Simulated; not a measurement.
A first try at a rigid torsion scan of C2H4BCl, SMILES C=CBCl, using the DFT code, driven from Python.

Run as a notebook:

In [1]:
```python
import dft as az
from ase import Atoms
```

In [2]:
```python
atoms = Atoms(["C", "C", "B", "Cl", "H", "H", "H", "H"], positions=[
    (0.3959, 1.203, -0.2585),
    (0.3233, 0.0798, 0.3791),
    (-0.6064, -1.1048, -0.1141),
    (-0.4959, -2.6874, 0.8256),
    (-0.2581, 1.4056, -1.1736),
    (0.9808, 2.07, 0.0836),
    (0.9727, -0.0479, 1.2656),
    (-1.2202, -0.9755, -1.0635),
])
```

In [3]:
```python
# relax first, so that the scan starts from a minimum
first = (
    az.Crystal.molecule_from_ase(atoms).calculation()
    .basis(gaussian="def2-SVP")
    .functional("cam_b3lyp")
    .relax(force_tolerance=0.02, max_steps=30)
)
atoms.positions = first.run().report["positions_ang"]
```

In [4]:
```python
start = atoms.get_dihedral(0, 1, 2, 3)
energies = {}
for turn in range(0, 360, 30):
    turned = atoms.copy()
    turned.set_dihedral(0, 1, 2, 3, start + turn, indices=[2, 3, 7])
    calc = (
        az.Crystal.molecule_from_ase(turned).calculation()
        .basis(gaussian="def2-SVP")
        .functional("cam_b3lyp")
    )
    energies[round((start + turn) % 360)] = calc.run().report()["free_energy_ev"]
floor = min(energies.values())
print("dihedral C0-C1-B2-Cl3 (deg)   E - E(min) (kcal/mol)")
for angle, e in sorted(energies.items()):
    print(f"{angle:8d} {23.060548 * (e - floor):14.3f}  " + "#" * int(30 * (e - floor) / max(max(energies.values()) - floor, 1e-9)))
```
```text
Traceback (most recent call last):
  File "<cell 4>", line 11, in <module>
    energies[round((start + turn) % 360)] = calc.run().report()["free_energy_ev"]
                                            ~~~~~~~~~~~~~~~~~^^
TypeError: 'dict' object is not callable
```

Why does it end like this?

The fault: report is a dict, not a method. Mended:

```diff
--- before
+++ after
@@
     .functional("cam_b3lyp")
-    .relax(force_tolerance=0.02, max_steps=30)
+    .relax(force_tolerance=0.02, max_steps=80)
 )
@@
     )
-    energies[round((start + turn) % 360)] = calc.run().report()["free_energy_ev"]
+    energies[round((start + turn) % 360)] = calc.run().report["free_energy_ev"]
 floor = min(energies.values())
```

Run as a notebook:

(earlier cells as before)

```python
# relax first, so that the scan starts from a minimum
first = (
    az.Crystal.molecule_from_ase(atoms).calculation()
    .basis(gaussian="def2-SVP")
    .functional("cam_b3lyp")
    .relax(force_tolerance=0.02, max_steps=80)
)
atoms.positions = first.run().report["positions_ang"]
```

```python
start = atoms.get_dihedral(0, 1, 2, 3)
energies = {}
for turn in range(0, 360, 30):
    turned = atoms.copy()
    turned.set_dihedral(0, 1, 2, 3, start + turn, indices=[2, 3, 7])
    calc = (
        az.Crystal.molecule_from_ase(turned).calculation()
        .basis(gaussian="def2-SVP")
        .functional("cam_b3lyp")
    )
    energies[round((start + turn) % 360)] = calc.run().report["free_energy_ev"]
floor = min(energies.values())
print("dihedral C0-C1-B2-Cl3 (deg)   E - E(min) (kcal/mol)")
for angle, e in sorted(energies.items()):
    print(f"{angle:8d} {23.060548 * (e - floor):14.3f}  " + "#" * int(30 * (e - floor) / max(max(energies.values()) - floor, 1e-9)))
```

    dihedral C0-C1-B2-Cl3 (deg)   E - E(min) (kcal/mol)
          30          2.518  ##########
          60          5.681  ######################
          90          7.544  ##############################
         120          5.530  #####################
         150          1.790  #######
         180          0.000
         210          1.768  #######
         240          5.505  #####################
         270          7.541  #############################
         300          5.701  ######################
         330          2.531  ##########
         360          1.321  #####

The scan is rigid and the energies are electronic, in a modest basis. With rigid groups the curve can differ much from the relaxed path, the start wasn't checked as a minimum of this torsion, and equivalent turns needn't return to the same energy. It ran for 88 s on 1 thread of Arm Neoverse N1, on a shared host, peak memory 0.24 GiB.
